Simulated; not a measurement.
# Ionisation of Md: one atom, several choices of relativity

An exercise on one series of results from a longer session: the logs are not shown, and one member is left open.

The numbers are computed with a radial shooting solver on a logarithmic mesh, Libxc functionals (Kohn-Sham, BLYP, spin-unpolarised, spherical densities), except any that are marked as measured or tabulated.

### The atom as given

```
element       : mendelevium (Z = 101)
charge        : 0
electrons     : 101
configuration : [Rn] 5f13 7s2
ion           : Md⁺, [Rn] 5f13 7s1
choices       : non-relativistic; scalar-relativistic; Dirac, 2j+1 shares; Dirac, low j first; scalar-relativistic, finite nucleus; Dirac, 2j+1 shares, finite nucleus; Dirac, c × 1.25; Dirac, c × 2
```

Set-up of the first run:

The run's settings:

```text
Z 101
configuration [Rn] 5f13 7s2 6d0 7p0
relativity non-relativistic
functional b88,lyp
spin unpolarised
nucleus point
```

Steps of the session up to this table: non-relativistic: Md.

One table of the session follows, with a row left open; its other results are not shown here.

It belongs to the step «non-relativistic: Md». Sizes of the orbitals, from the radial functions (bohr):

| level | <r> | outermost maximum (interpolated) | 90 % within | nodes |
| --- | --- | --- | --- | --- |
| 5p | 0.6744 | 0.637 | 0.956 | 3 |
| 5d | 0.7340 | 0.671 | 1.06 | 2 |
| 6s | ? | ? | ? | ? |
| 6p | 1.715 | 1.48 | 2.50 | 4 |
| 5f | 0.9978 | 0.774 | 1.58 | 1 |
| 7s | 4.560 | 3.85 | 6.74 | 6 |
| 6d | 3.190 | 2.17 | 5.27 | 3 |
| 7p | 6.253 | 5.09 | 9.47 | 5 |

**Question.** Estimate the row for 6s.

The run gave: <r>: 1.505; outermost maximum (interpolated): 1.35; 90 % within: 2.15; nodes: 5. In the column «<r>» it lies between 5f (0.9978) and 6p (1.715).

Caveats from the session: Spin polarisation and multiplet splitting of open shells are left out at every level.

Timing: 16 timed runs behind this needed 0.09 to 0.17 s of wall time each (median 0.14 s), on one thread (processor not recorded).
